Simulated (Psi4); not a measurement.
# HF/def2-TZVP (density fitting, sweep point 3) run of CH4BFO2 (SMILES COB(O)F)

Aim: the vertical ionisation energy of CH4BFO2 at HF/def2-TZVP (density fitting, sweep point 3), from 2 runs. 

The calculation is run with Psi4 1.11.

## 1. Starting point

CH4BFO2: 9 atoms, total charge 0, spin state singlet. As SMILES, `COB(O)F`. The shape is that of a PBE0-D4/def2-TZVP optimisation. This is one conformer, not always the lowest.

Bond lengths: C1–O2 1.414 Å, O2–B3 1.344 Å, B3–O4 1.361 Å, B3–F5 1.336 Å, C1–H6 1.092 Å, C1–H7 1.091 Å, C1–H8 1.092 Å, O4–H9 0.959 Å. Some angles: C1–O2–B3 122.2°, O2–B3–O4 122.7°, O2–B3–F5 117.4°, O4–B3–F5 119.9°, O2–C1–H6 108.8°, O2–C1–H7 111.8°, O2–C1–H8 108.7°, B3–O4–H9 112.6°, H6–C1–H7 109.3°, H6–C1–H8 108.7°.

## 2. A single-point energy at HF/def2-TZVP (density fitting, sweep point 3)

Input file input.dat:

```
memory 1600 MB

molecule {
  0 1
  C     -1.22699917     0.92842245    -2.05205360
  O     -0.92029662     1.30315514     0.57561058
  B      0.60546825    -0.16081569     1.98326757
  O      1.96607106    -2.10572182     0.99153930
  F      0.75872504     0.35470159     4.45087194
  H     -3.21536900     0.53894989    -2.44039232
  H     -0.07691185    -0.63816051    -2.74237055
  H     -0.68615956     2.65884466    -3.03603399
  H      2.96252365    -2.96705899     2.23743573
  units bohr
  symmetry c1
}

set {
  basis def2-TZVP
  reference rhf
  puream true
  scf_type df
}

energy_value, wavefunction = energy('scf', return_wfn=True)
print_variables()
```

Run with:

```sh
psi4 -i input.dat -o output.dat -n 1
```

output.dat:

```text
[...]
  Running in c1 symmetry.
[...]
  Nuclear repulsion =  174.221103798893495
[...]
  Multiplicity = 1
[...]
  Nalpha       = 20
  Nbeta        = 20
[...]
    Number of basis functions: 179
[...]
   @DF-RHF iter   1:  -314.20697138541084   -1.09359e+00   3.45261e-03 DIIS/ADIIS
[...]
   @DF-RHF iter   8:  -314.35409450274710   -4.80437e-08   4.10743e-07 DIIS
[...]
    Orbital Energies [Eh]
    ---------------------
    Doubly Occupied:
       1A    -26.288827     2A    -20.582243     3A    -20.568908
       4A    -11.280835     5A     -7.691003     6A     -1.606137
       7A     -1.399493     8A     -1.368690     9A     -0.949938
      10A     -0.787275    11A     -0.758869    12A     -0.716697
      13A     -0.684925    14A     -0.645938    15A     -0.633692
      16A     -0.612099    17A     -0.578472    18A     -0.551322
      19A     -0.503333    20A     -0.472074
[...]
  @DF-RHF Final Energy:  -314.35409450274710
   => Energetics <=
    Nuclear Repulsion Energy =            174.2211037988934947
    One-Electron Energy =                -779.7887792516808076
    Two-Electron Energy =                 291.2135809500401820
    Total Energy =                       -314.3540945027471025
[...]
 Multipole Moments:
 ------------------------------------------------------------------------------------
     Multipole            Electronic (a.u.)      Nuclear  (a.u.)        Total (a.u.)
 ------------------------------------------------------------------------------------
 L = 1.  Multiply by 2.5417464519 to convert [e a0] to [Debye]
 Dipole X            :          1.7305109           -1.4642665            0.2662445
 Dipole Y            :         -0.1308898           -0.3362175           -0.4671074
 Dipole Z            :          6.9598900           -7.4593349           -0.4994450
 Magnitude           :                                                    0.7338397
[...]
```

Run time: 5.4 s. Hardware: 1 thread of Intel Xeon Platinum 8259CL at 2.50GHz (Skylake/Cascade Lake), shared host; peak memory 0.32 GiB.

## 3. The doublet cation, same level

Changes to input.dat since step 2:

```diff
@@ -1,5 +1,5 @@
-memory 1600 MB
+memory 1600 mb
 
 molecule {
-  0 1
+  1 2
   C     -1.22699917     0.92842245    -2.05205360
@@ -17,10 +17,10 @@
 
-set {
+set globals {
   basis def2-TZVP
-  reference rhf
+  reference uhf
   puream true
   scf_type df
+  maxiter 100
 }
 
-energy_value, wavefunction = energy('scf', return_wfn=True)
-print_variables()
+energy_value, wavefunction = energy("scf", return_wfn=True)
```

Run with:

```sh
psi4 -i input.dat -o output.dat -n 1
```

output.dat:

```text
[...]
  Running in c1 symmetry.
[...]
  Nuclear repulsion =  174.221103798893495
[...]
  Multiplicity = 2
[...]
  Nalpha       = 20
  Nbeta        = 19
[...]
    Number of basis functions: 179
[...]
   @DF-UHF iter   1:  -313.79341961731342   -6.80040e-01   3.14158e-03 DIIS/ADIIS
[...]
   @DF-UHF iter  12:  -313.96698277868643   -1.17991e-07   5.67205e-07 DIIS
[...]
   @S^2 Observed:                7.632622960E-01
[...]
    Orbital Energies [Eh]
    ---------------------
    Alpha Occupied:
       1A    -26.512715     2A    -21.023838     3A    -20.812470
       4A    -11.549001     5A     -7.969811     6A     -1.844072
       7A     -1.811938     8A     -1.608086     9A     -1.269181
      10A     -1.086049    11A     -1.085926    12A     -1.016765
      13A     -0.977674    14A     -0.935786    15A     -0.887121
      16A     -0.883004    17A     -0.822293    18A     -0.819272
      19A     -0.790172    20A     -0.771361
    Alpha Virtual:
      21A     -0.075515    22A     -0.043608    23A     -0.025137
      24A     -0.009625    25A      0.029469    26A      0.032425
[...]
  @DF-UHF Final Energy:  -313.96698277868643
   => Energetics <=
    Nuclear Repulsion Energy =            174.2211037988934947
    One-Electron Energy =                -768.7963568746097280
    Two-Electron Energy =                 280.6082702970297760
    Total Energy =                       -313.9669827786864289
  UHF NO Occupations:
  HONO-2 :   18  A 1.9980606
  HONO-1 :   19  A 1.9970033
[...]
 Multipole Moments:
 ------------------------------------------------------------------------------------
     Multipole            Electronic (a.u.)      Nuclear  (a.u.)        Total (a.u.)
 ------------------------------------------------------------------------------------
 L = 1.  Multiply by 2.5417464519 to convert [e a0] to [Debye]
 Dipole X            :          0.9050150           -1.4642665           -0.5592515
 Dipole Y            :          0.5262959           -0.3362175            0.1900784
 Dipole Z            :          5.7347672           -7.4593349           -1.7245677
 Magnitude           :                                                    1.8229168
[...]
```

It took 8.1 s on 1 thread of Intel Xeon Platinum 8259CL at 2.50GHz (Skylake/Cascade Lake), shared host; peak memory 0.32 GiB.

## 4. Results

Level: HF/def2-TZVP (density fitting, sweep point 3).

```
                                          quantity          value
                     singlet CH4BFO2: total energy  -314.35409 Eh
                    singlet CH4BFO2: dipole moment         1.87 D
                      singlet CH4BFO2: HOMO energy      -12.85 eV
                      singlet CH4BFO2: LUMO energy        3.18 eV
                    singlet CH4BFO2: HOMO–LUMO gap       16.03 eV
                      doublet cation: total energy  -313.96698 Eh
doublet cation: HOMO energy (highest over α and β)      -20.40 eV
 doublet cation: LUMO energy (lowest over α and β)       -8.29 eV
                              doublet cation: ⟨S²⟩          0.763
vertical ionisation energy (to the doublet cation)      10.534 eV
```

In words: The vertical ionisation energy comes to 10.53 eV (1016 kJ/mol). The negative HOMO energy of the first species, 12.85 eV, lies 2.31 eV above that difference.
